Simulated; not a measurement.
# RaSi2 (BaSi2-type): response to moved atoms and strain

Aim: move atoms of RaSi2 (BaSi2-type) or strain its cell, and read the forces, the stress and the rise in energy. The start comes from a prototype table, not from a measured structure.

Method: DFT PBE, scalar-relativistic, plane waves, PAW.

3 further runs of the same task are left out: 3 that didn't finish.

## (1) The starting structure

The structure is trigonal, space group P-3m1 (No. 164). Conventional cell: a = 4.100 Å, b = 4.100 Å, c = 5.608 Å, α = 90.00°, β = 90.00°, γ = 120.00°. Ra (site symmetry -3m) has 6 Si at 3.40 Å as nearest neighbours. Si (site symmetry 3m) is surrounded by 3 Si at 2.48 Å and 3 Ra at 3.40 Å.

As a file:

```
Ra Si
1.0
     4.10037    0.00000    0.00000
    -2.05019    3.55103    0.00000
     0.00000    0.00000    5.60782
Ra Si
1 2
Direct
  0.00000 0.00000 0.00000
  0.33333 0.66667 0.43556
  0.66667 0.33333 0.56444
```

An earlier run at PBE left this cell at 27.218 Å³/atom and 0.00 GPa (10×10×6 mesh).

The changes: atom 2 (Si) moved 0.12 Å along y; atom 1 (Ra) moved 0.02 Å along x; strain e2 = +0.02, atoms carried along; strain e2 = +0.01, atoms carried along; all atoms moved at random (σ = 0.1 Å), cell strained at random (1 %); all atoms moved at random (σ = 0.1 Å), cell strained at random (1 %).

## (2) Atom 2 (Si) moved 0.12 Å along y

The input, input.yaml:

```yaml
crystal:
  lattice:
    - [4.1003705029, -1.0e-10, 0.0]
    - [-2.0501852514, 3.5510250205, 0.0]
    - [0.0, 0.0, 5.6078162917]
  atoms:
    - { symbol: Ra, position: [0.0, 0.0, 0.0] }
    - { symbol: Si, position: [0.3502298631, 0.7004597262, 0.4355572404] }
    - { symbol: Si, position: [0.6666666667, 0.3333333333, 0.5644427596] }
basis:
  ecutwfc: 600
  ecutrho_ratio: 5
kpoints:
  mp_grid: { grid: [10, 10, 6] }
hamiltonian:
  xc: pbe
scf:
  occupations: { method: gaussian, width: 0.05 }
output:
  forces: true
  stress: true
  eigenvalues: true
  write_density: true
  write_potential: true
  elf: true
  volumetric_format: npy
```

Run with:

```bash
$ dft run input.yaml --threads 2 --pin off --max-ram 3072MiB --backend cpu --events-out ev --progress --plain --runs-dir out
```

The log of the run (excerpt; [...] marks lines left out):

```text
Warning: RAYON_NUM_THREADS=2 ignored (pool sized by the plan → 2); use --threads N
[...]
Pseudopotentials: kind: paw
Pseudopotential: Ra, paw, valence charge 20, recommended cutoff 540 eV (normal), Ra.paw
Pseudopotential: Si, paw, valence charge 4, recommended cutoff 420 eV (normal), Si.paw
Functional definition: PBE
[...]
Crystal: 3 atoms, lattice volume = 81.653 Å³
Basis set: ecut = 600 eV, 2693 PW (Γ), exchange–correlation on 80×80×108 points (8 copies of the dense FFT grid, shifted against one another)
Bands: 18, of which v1, the nominal top of the filled ones, is band 14 counted from 1 (13 counted from 0)
Symmetry: 2 space group operations
Space group: Cm (ITA 8), of the structure as read, at distance tolerance 4.3e-5 Å
k-points: 172 of 600 (time reversal used)
[...]
SCF iter   1: F=—  HF=-16630.777417 eV  |F-HF|=—  |Δ(HF+E_count)|=         —  Δρ=2.66e-2  dr2=1.28e0  ethr=3.10e-3  ⟨swp⟩=7.2  Hψ=18343  notcnv=0
[...]
SCF iter   8: F=-16630.433711 eV  HF=-16630.433711 eV  |F-HF|=2.78e-9  |Δ(HF+E_count)|=   3.07e-8  Δρ=3.48e-6  dr2=1.46e-8  ethr=3.57e-10  ⟨swp⟩=11.0  Hψ=24277  notcnv=0
[...]
SCF converged after 8 iterations
Free energy (F): -16630.433711 eV
[...]
E sigma→0 (E₀):  -16630.433109 eV
Entropy (-TS):   -0.001203 eV (-0.401 meV/atom)
Fermi energy:    9.982359 eV
[...]
--- Forces (eV/Å), atoms counted from 1 ---
  atom   1  Ra     0.00000000     0.12714169    -0.01710461
  atom   2  Si    -0.00000000    -1.03361970    -0.02692615
  atom   3  Si     0.00000000     0.90647285     0.04403571
[...]
--- Stress (GPa, compression-positive) ---
       -0.289407       0.000000       0.000000
        0.000000       1.125739       0.687703
        0.000000       0.687703       0.019120
  P = ⅓ Tr σ = 0.2852 GPa (2.852 kbar)
--- Band table (eV; the first three rows and the last of 172) ---
  k-point 0: bands = ["-53.8763", "-53.8757", "-53.8703", "-53.8673", "-53.8673", "-19.9484", "-2.1079", "-1.2488", "-1.2327", "-0.8137", "7.1032", "7.9981", "8.4570", "8.6749", "10.1556", "11.5766", "12.3360", "13.3599"]
[...]
```

Run time: 28 s. Hardware: 2 threads of an x86-64 CPU, shared host; peak memory 0.78 GiB.

In short: volume 27.218 Å³/atom, pressure 0.29 GPa, metallic.

Forces on the atoms, as numbers:

```csv
atom,x (eV/Å),y (eV/Å),z (eV/Å)
Ra1,0.000,0.127,-0.017
Si2,0.000,-1.034,-0.027
Si3,0.000,0.906,0.044
```

Axes a, b and c in the maps are those of this run's conventional cell (a, b, c = 7.102, 4.100, 5.608 Å).

Density in a lattice plane of the grid's cell (edges 7.10 and 5.61 Å, at 0.000 of the third edge), which holds Ra and Si.

Ten even steps from ' ' (0.01 e/Å³) to '@' (41.31 e/Å³):
```
::::                                          ::
                                                
                                                
                                                
                                                
                                                
                                                
                                                
                                                
                                                
                                                
                                                
                                                
                                                
::::                                          ::
@@::..                                      ..::
```
Columns run along the first of these edges and rows up along the second, over one cell in 24 and 16 even steps from the bottom left corner. Atoms in the plane (fractional): Ra at (0.00, 0.00), Si at (0.35, 0.44), Si at (0.67, 0.56).

ELF in the same plane.

Ten even steps from '0' (0.00) to '9' (0.93):
```
026762000000001232126752
567741000000124676323676
776410011111257898631367
432001123333579999962113
000012345556788888874100
000124566677887555675210
001235665579996453465310
001246532269997322565310
001246535448998645664210
000246655568887666643100
000136898888765555421000
432115899998643332110013
776312689986321111001467
567641257642100000014776
025762123311000000026762
004773111100000111137740
```
Columns run along the first of these edges and rows up along the second, over one cell in 24 and 16 even steps from the bottom left corner. Atoms in the plane (fractional): Ra at (0.00, 0.00), Si at (0.35, 0.44), Si at (0.67, 0.56).

Both are smooth fields of the valence electrons: close to the nuclei they are not physical.

Outside the cores ELF peaks at 0.93 beside Si, off the lines to its neighbours, 1.0 Å from Si; 0.90 on the Si–Si line, 1.1 Å from Si.

## (3) Atom 1 (Ra) moved 0.02 Å along x

The input, input.yaml:

```yaml
crystal:
  lattice:
    - [4.1003705029, -1.0e-10, 0.0]
    - [-2.0501852514, 3.5510250205, 0.0]
    - [0.0, 0.0, 5.6078162917]
  atoms:
    - { symbol: Ra, position: [0.004877608, 0.0, 0.0] }
    - { symbol: Si, position: [0.3333333333, 0.6666666667, 0.4355572404] }
    - { symbol: Si, position: [0.6666666667, 0.3333333333, 0.5644427596] }
basis:
  ecutwfc: 600
  ecutrho_ratio: 5
kpoints:
  mp_grid: { grid: [10, 10, 6] }
hamiltonian:
  xc: pbe
scf:
  occupations: { method: gaussian, width: 0.05 }
output:
  forces: true
  stress: true
  eigenvalues: true
```

Run with:

```bash
$ dft run input.yaml --threads 2 --pin off --max-ram 3072MiB --backend cpu --events-out ev --progress --plain --runs-dir out
```

The log of the run (excerpt; [...] marks lines left out):

```text
Warning: RAYON_NUM_THREADS=2 ignored (pool sized by the plan → 2); use --threads N
[...]
[... 4 set-up lines as earlier in the session ...]
[...]
Crystal: 3 atoms, lattice volume = 81.653 Å³
Basis set: ecut = 600 eV, 2693 PW (Γ), exchange–correlation on 80×80×108 points (8 copies of the dense FFT grid, shifted against one another)
Bands: 18, of which v1, the nominal top of the filled ones, is band 14 counted from 1 (13 counted from 0)
[... 1 set-up line as earlier in the session ...]
Space group: C2 (ITA 5), of the structure as read, at distance tolerance 4.3e-5 Å
k-points: 172 of 600 (time reversal used)
[...]
SCF iter   1: F=—  HF=-16630.841510 eV  |F-HF|=—  |Δ(HF+E_count)|=         —  Δρ=2.65e-2  dr2=1.29e0  ethr=3.10e-3  ⟨swp⟩=7.2  Hψ=18332  notcnv=0
[...]
SCF iter   7: F=-16630.493171 eV  HF=-16630.493171 eV  |F-HF|=2.45e-8  |Δ(HF+E_count)|=   5.49e-7  Δρ=6.68e-6  dr2=3.93e-8  ethr=3.57e-10  ⟨swp⟩=8.0  Hψ=17873  notcnv=0
[...]
SCF converged after 7 iterations
Free energy (F): -16630.493171 eV
[...]
E sigma→0 (E₀):  -16630.492229 eV
Entropy (-TS):   -0.001883 eV (-0.628 meV/atom)
Fermi energy:    9.992544 eV
[...]
--- Forces (eV/Å), atoms counted from 1 ---
  atom   1  Ra    -0.04644029     0.00000000     0.00000000
  atom   2  Si     0.02321928    -0.00030524    -0.00407439
  atom   3  Si     0.02321928     0.00030524     0.00407439
[...]
--- Stress (GPa, compression-positive) ---
        0.018149      -0.000000      -0.000000
       -0.000000       0.017072      -0.003458
       -0.000000      -0.003458      -0.021259
  P = ⅓ Tr σ = 0.0047 GPa (0.047 kbar)
--- Band table (eV; the first three rows and the last of 172) ---
  k-point 0: bands = ["-53.8670", "-53.8670", "-53.8618", "-53.8588", "-53.8588", "-19.9395", "-2.1005", "-1.2301", "-1.2299", "-0.8032", "7.1082", "8.3303", "8.3304", "8.4435", "10.1666", "11.9568", "11.9574", "13.4186"]
[...]
```

It took 23 s on 2 threads of an x86-64 CPU, shared host; peak memory 0.79 GiB.

This gives: volume 27.218 Å³/atom, pressure 0.00 GPa, a metal on this mesh.

Forces on the atoms, as numbers:

| atom | x (eV/Å) | y (eV/Å) | z (eV/Å) |
| --- | --- | --- | --- |
| Ra1 | -0.046 | 0.000 | 0.000 |
| Si2 | 0.023 | 0.000 | -0.004 |
| Si3 | 0.023 | 0.000 | 0.004 |

## (4) Strain e2 = +0.02, atoms carried along

input.yaml: that of step 3 with these lines changed.

```diff
@@ -3,6 +3,6 @@
     - [4.1003705029, -1.0e-10, 0.0]
-    - [-2.0501852514, 3.5510250205, 0.0]
+    - [-2.0501852514, 3.6220455209, 0.0]
     - [0.0, 0.0, 5.6078162917]
   atoms:
-    - { symbol: Ra, position: [0.004877608, 0.0, 0.0] }
+    - { symbol: Ra, position: [0.0, 0.0, 0.0] }
     - { symbol: Si, position: [0.3333333333, 0.6666666667, 0.4355572404] }
```

Run with:

```bash
$ dft run input.yaml --threads 2 --pin off --max-ram 3072MiB --backend cpu --events-out ev --progress --plain --runs-dir out
```

The log of the run (excerpt; [...] marks lines left out):

```text
Warning: RAYON_NUM_THREADS=2 ignored (pool sized by the plan → 2); use --threads N
[...]
[... 4 set-up lines as earlier in the session ...]
[...]
Crystal: 3 atoms, lattice volume = 83.286 Å³
Basis set: ecut = 600 eV, 2773 PW (Γ), exchange–correlation on 80×80×108 points (8 copies of the dense FFT grid, shifted against one another)
Bands: 18, of which v1, the nominal top of the filled ones, is band 14 counted from 1 (13 counted from 0)
Symmetry: 4 space group operations
Space group: C2/m (ITA 12), of the structure as read, at distance tolerance 4.4e-5 Å
k-points: 172 of 600
[...]
SCF iter   1: F=—  HF=-16630.828274 eV  |F-HF|=—  |Δ(HF+E_count)|=         —  Δρ=2.61e-2  dr2=1.27e0  ethr=3.10e-3  ⟨swp⟩=7.3  Hψ=18363  notcnv=0
[...]
SCF iter   8: F=-16630.484626 eV  HF=-16630.484626 eV  |F-HF|=2.85e-9  |Δ(HF+E_count)|=   4.43e-8  Δρ=3.59e-6  dr2=1.61e-8  ethr=3.57e-10  ⟨swp⟩=7.0  Hψ=16860  notcnv=0
[...]
SCF converged after 8 iterations
Free energy (F): -16630.484626 eV
[...]
E sigma→0 (E₀):  -16630.483819 eV
Entropy (-TS):   -0.001613 eV (-0.538 meV/atom)
Fermi energy:    9.742506 eV
[...]
--- Forces (eV/Å), atoms counted from 1 ---
  atom   1  Ra    -0.00000000     0.00000000     0.00000000
  atom   2  Si     0.00000000     0.03027232    -0.01294166
  atom   3  Si    -0.00000000    -0.03027232     0.01294166
[...]
--- Stress (GPa, compression-positive) ---
       -0.412295      -0.000000      -0.000000
       -0.000000      -1.757978      -0.324211
       -0.000000      -0.324211      -0.506664
  P = ⅓ Tr σ = -0.8923 GPa (-8.923 kbar)
--- Band table (eV; the first three rows and the last of 172) ---
  k-point 0: bands = ["-54.1370", "-54.1364", "-54.1325", "-54.1293", "-54.1288", "-20.1959", "-2.3241", "-1.5394", "-1.5064", "-0.9278", "6.8369", "8.0378", "8.1149", "8.2397", "9.7709", "11.6064", "11.7591", "13.1374"]
[...]
```

It took 15 s on 2 threads of an x86-64 CPU, shared host; peak memory 0.8 GiB.

Result: volume 27.762 Å³/atom, pressure -0.89 GPa, metallic.

Forces on the atoms, as numbers:

```
atom  x (eV/Å)  y (eV/Å)  z (eV/Å)
 Si2     0.000     0.030    -0.013
 Si3     0.000    -0.030     0.013
```

## (5) Strain e2 = +0.01, atoms carried along

input.yaml: that of step 4 with these lines changed.

```diff
@@ -3,3 +3,3 @@
     - [4.1003705029, -1.0e-10, 0.0]
-    - [-2.0501852514, 3.6220455209, 0.0]
+    - [-2.0501852514, 3.5865352707, 0.0]
     - [0.0, 0.0, 5.6078162917]
```

Run with:

```bash
$ dft run input.yaml --threads 2 --pin off --max-ram 3072MiB --backend cpu --events-out ev --progress --plain --runs-dir out
```

The log of the run (excerpt; [...] marks lines left out):

```text
Warning: RAYON_NUM_THREADS=2 ignored (pool sized by the plan → 2); use --threads N
[...]
[... 4 set-up lines as earlier in the session ...]
[...]
Crystal: 3 atoms, lattice volume = 82.469 Å³
Basis set: ecut = 600 eV, 2737 PW (Γ), exchange–correlation on 80×80×108 points (8 copies of the dense FFT grid, shifted against one another)
Bands: 18, of which v1, the nominal top of the filled ones, is band 14 counted from 1 (13 counted from 0)
[... 2 set-up lines as earlier in the session ...]
k-points: 172 of 600
[...]
SCF iter   1: F=—  HF=-16630.837623 eV  |F-HF|=—  |Δ(HF+E_count)|=         —  Δρ=2.63e-2  dr2=1.28e0  ethr=3.10e-3  ⟨swp⟩=7.3  Hψ=18413  notcnv=0
[...]
SCF iter   7: F=-16630.491359 eV  HF=-16630.491359 eV  |F-HF|=2.70e-8  |Δ(HF+E_count)|=   6.50e-7  Δρ=7.08e-6  dr2=4.07e-8  ethr=3.57e-10  ⟨swp⟩=8.1  Hψ=18078  notcnv=0
[...]
SCF converged after 7 iterations
Free energy (F): -16630.491359 eV
[...]
E sigma→0 (E₀):  -16630.490475 eV
Entropy (-TS):   -0.001768 eV (-0.589 meV/atom)
Fermi energy:    9.868219 eV
[...]
--- Forces (eV/Å), atoms counted from 1 ---
  atom   1  Ra    -0.00000000     0.00000000     0.00000000
  atom   2  Si     0.00000000     0.02129720    -0.01142652
  atom   3  Si    -0.00000000    -0.02129720     0.01142652
[...]
--- Stress (GPa, compression-positive) ---
       -0.213273      -0.000000      -0.000000
       -0.000000      -0.886595      -0.176385
       -0.000000      -0.176385      -0.265269
  P = ⅓ Tr σ = -0.4550 GPa (-4.550 kbar)
--- Band table (eV; the first three rows and the last of 172) ---
  k-point 0: bands = ["-54.0027", "-54.0024", "-53.9979", "-53.9948", "-53.9946", "-20.0682", "-2.2127", "-1.3857", "-1.3693", "-0.8662", "6.9724", "8.1826", "8.2208", "8.3407", "9.9684", "11.7765", "11.8574", "13.2828"]
[...]
```

Wall time 16 s (2 threads of an x86-64 CPU, shared host); peak memory 0.79 GiB.

This gives: volume 27.490 Å³/atom, pressure -0.46 GPa, metallic.

Forces on the atoms, as numbers:

| atom | x (eV/Å) | y (eV/Å) | z (eV/Å) |
| --- | --- | --- | --- |
| Si2 | 0.000 | 0.021 | -0.011 |
| Si3 | 0.000 | -0.021 | 0.011 |

## (6) All atoms moved at random (σ = 0.1 Å), cell strained at random (1 %)

The input, input.yaml:

```yaml
crystal:
  lattice:
    - [4.1398550921, -0.0031703527, -0.0097551557]
    - [-2.0726731519, 3.514036705, -0.0024015696]
    - [-0.0133415069, -0.0114953066, 5.6017168625]
  atoms:
    - { symbol: Ra, position: [0.0127793093, 0.0166294367, -0.0103222682] }
    - { symbol: Si, position: [0.2841788845, 0.6364452267, 0.4352615639] }
    - { symbol: Si, position: [0.7030418061, 0.3469253367, 0.5750607043] }
basis:
  ecutwfc: 600
  ecutrho_ratio: 5
kpoints:
  mp_grid: { grid: [10, 10, 6] }
hamiltonian:
  xc: pbe
scf:
  occupations: { method: gaussian, width: 0.05 }
output:
  forces: true
  stress: true
  eigenvalues: true
```

Run with:

```bash
$ dft run input.yaml --threads 2 --pin off --max-ram 3072MiB --backend cpu --events-out ev --progress --plain --runs-dir out
```

The log of the run (excerpt; [...] marks lines left out):

```text
Warning: RAYON_NUM_THREADS=2 ignored (pool sized by the plan → 2); use --threads N
[...]
[... 4 set-up lines as earlier in the session ...]
[...]
Crystal: 3 atoms, lattice volume = 81.454 Å³
Basis set: ecut = 600 eV, 2707 PW (Γ), exchange–correlation on 80×80×108 points (8 copies of the dense FFT grid, shifted against one another)
Bands: 18, of which v1, the nominal top of the filled ones, is band 14 counted from 1 (13 counted from 0)
Symmetry: 1 space group operations
Space group: P1 (ITA 1), of the structure as read, at distance tolerance 4.3e-5 Å
k-points: 304 of 600 (time reversal used)
[...]
SCF iter   1: F=—  HF=-16630.432173 eV  |F-HF|=—  |Δ(HF+E_count)|=         —  Δρ=2.73e-2  dr2=1.25e0  ethr=3.10e-3  ⟨swp⟩=7.2  Hψ=32606  notcnv=0
[...]
SCF iter   8: F=-16630.102168 eV  HF=-16630.102168 eV  |F-HF|=3.24e-9  |Δ(HF+E_count)|=   6.11e-8  Δρ=3.90e-6  dr2=2.33e-8  ethr=3.57e-10  ⟨swp⟩=6.7  Hψ=29874  notcnv=0
[...]
SCF converged after 8 iterations
Free energy (F): -16630.102168 eV
[...]
E sigma→0 (E₀):  -16630.101749 eV
Entropy (-TS):   -0.000838 eV (-0.279 meV/atom)
Fermi energy:    9.929826 eV
[...]
--- Forces (eV/Å), atoms counted from 1 ---
  atom   1  Ra     0.04140868    -0.18627892     0.24425520
  atom   2  Si     2.22273569     1.40795911    -0.26030698
  atom   3  Si    -2.26415561    -1.22166613     0.01600554
[...]
--- Stress (GPa, compression-positive) ---
        3.175593       1.429635      -1.842227
        1.429635       2.352815      -0.733437
       -1.842227      -0.733436       0.942215
  P = ⅓ Tr σ = 2.1569 GPa (21.569 kbar)
--- Band table (eV; the first three rows and the last of 304) ---
  k-point 0: bands = ["-53.8786", "-53.8768", "-53.8710", "-53.8678", "-53.8655", "-19.9576", "-2.1501", "-1.2782", "-1.2416", "-0.7655", "7.0436", "7.6801", "8.4685", "9.2990", "10.2169", "11.1219", "12.9054", "13.0670"]
[...]
```

Wall time 42 s (2 threads of an x86-64 CPU, shared host); peak memory 1 GiB.

Result: volume 27.151 Å³/atom, pressure 2.16 GPa, no gap.

Forces on the atoms, as numbers:

```
atom  x (eV/Å)  y (eV/Å)  z (eV/Å)
 Ra1     0.041    -0.186     0.244
 Si2     2.223     1.408    -0.260
 Si3    -2.264    -1.222     0.016
```

## (7) All atoms moved at random (σ = 0.1 Å), cell strained at random (1 %)

The input, input.yaml:

```yaml
crystal:
  lattice:
    - [4.1047250053, -0.0519908697, 0.015693035]
    - [-2.0973879165, 3.5786172352, -0.0186052611]
    - [0.0214623672, -0.0169903218, 5.6301596282]
  atoms:
    - { symbol: Ra, position: [-0.033658599, 0.0112826294, 0.0156009439] }
    - { symbol: Si, position: [0.3288139379, 0.6551294768, 0.4334198943] }
    - { symbol: Si, position: [0.7048446611, 0.3335878938, 0.5509791618] }
basis:
  ecutwfc: 600
  ecutrho_ratio: 5
kpoints:
  mp_grid: { grid: [10, 10, 6] }
hamiltonian:
  xc: pbe
scf:
  occupations: { method: gaussian, width: 0.05 }
output:
  forces: true
  stress: true
  eigenvalues: true
```

Run with:

```bash
$ dft run input.yaml --threads 2 --pin off --max-ram 3072MiB --backend cpu --events-out ev --progress --plain --runs-dir out
```

The log of the run (excerpt; [...] marks lines left out):

```text
Warning: RAYON_NUM_THREADS=2 ignored (pool sized by the plan → 2); use --threads N
[...]
[... 4 set-up lines as earlier in the session ...]
[...]
Crystal: 3 atoms, lattice volume = 82.087 Å³
Basis set: ecut = 600 eV, 2719 PW (Γ), exchange–correlation on 80×80×108 points (8 copies of the dense FFT grid, shifted against one another)
Bands: 18, of which v1, the nominal top of the filled ones, is band 14 counted from 1 (13 counted from 0)
[... 2 set-up lines as earlier in the session ...]
k-points: 304 of 600 (time reversal used)
[...]
SCF iter   1: F=—  HF=-16630.634555 eV  |F-HF|=—  |Δ(HF+E_count)|=         —  Δρ=2.74e-2  dr2=1.39e0  ethr=3.10e-3  ⟨swp⟩=7.3  Hψ=32668  notcnv=0
[...]
SCF iter   8: F=-16630.267289 eV  HF=-16630.267289 eV  |F-HF|=1.68e-9  |Δ(HF+E_count)|=   1.01e-7  Δρ=3.49e-6  dr2=1.00e-8  ethr=3.57e-10  ⟨swp⟩=7.1  Hψ=30758  notcnv=0
[...]
SCF converged after 8 iterations
Free energy (F): -16630.267289 eV
[...]
E sigma→0 (E₀):  -16630.266710 eV
Entropy (-TS):   -0.001159 eV (-0.386 meV/atom)
Fermi energy:    9.940362 eV
[...]
--- Forces (eV/Å), atoms counted from 1 ---
  atom   1  Ra     0.50894623    -0.16519592    -0.45415544
  atom   2  Si     1.08560817     0.59354288    -0.02721978
  atom   3  Si    -1.59454989    -0.42834687     0.48132590
[...]
--- Stress (GPa, compression-positive) ---
        1.888716       2.574634      -2.276114
        2.574634       0.582626      -0.392492
       -2.276113      -0.392492       0.412452
  P = ⅓ Tr σ = 0.9613 GPa (9.613 kbar)
--- Band table (eV; the first three rows and the last of 304) ---
  k-point 0: bands = ["-53.9591", "-53.9576", "-53.9515", "-53.9499", "-53.9463", "-20.0287", "-2.2200", "-1.3700", "-1.2968", "-0.8927", "7.0591", "7.7849", "8.4414", "8.6504", "9.9033", "11.2098", "12.3911", "13.3899"]
[...]
```

It took 43 s on 2 threads of an x86-64 CPU, shared host; peak memory 1 GiB.

In short: volume 27.362 Å³/atom, pressure 0.96 GPa, no gap.

Forces on the atoms, as numbers:

```csv
atom,x (eV/Å),y (eV/Å),z (eV/Å)
Ra1,0.509,-0.165,-0.454
Si2,1.086,0.594,-0.027
Si3,-1.595,-0.428,0.481
```

## (8) The distortions side by side

| change | change of free energy (meV/atom) | largest force (eV/Å) | largest change of stress (GPa) |
| --- | --- | --- | --- |
| atom 2 (Si) moved 0.12 Å along y | 19.97 | 1.034 | 1.11 |
| atom 1 (Ra) moved 0.02 Å along x | 0.15 | 0.046 | 0.01 |
| strain e2 = +0.02, atoms carried along | 3.00 | 0.033 | 1.77 |
| strain e2 = +0.01, atoms carried along | 0.76 | 0.024 | 0.90 |
| all atoms moved at random (σ = 0.1 Å), cell strained at random (1 %) | 130.49 | 2.644 | 3.16 |
| all atoms moved at random (σ = 0.1 Å), cell strained at random (1 %) | 75.45 | 1.720 | 2.57 |

Moving atom 2 by 0.12 Å meets a restoring force of 1.034 eV/Å along the move, a force constant of about 8.6 eV/Å². Moving atom 1 by 0.02 Å meets a restoring force of 0.046 eV/Å along the move, a force constant of about 2.3 eV/Å². The strain e2 = +0.02 changes that stress component by -1.77 GPa (compression positive), a ratio of 89 GPa; that is a secant over a finite strain with the atoms carried along, not the elastic constant. The strain e2 = +0.01 changes that stress component by -0.90 GPa (compression positive), a ratio of 90 GPa; that is a secant over a finite strain with the atoms carried along, not the elastic constant. No change lowers the energy by more than 0.5 meV/atom; other distortions weren't tried. Spin–orbit coupling is left out, though the cell holds Ra; in elements this heavy it can shift levels and gaps by tenths of an eV.
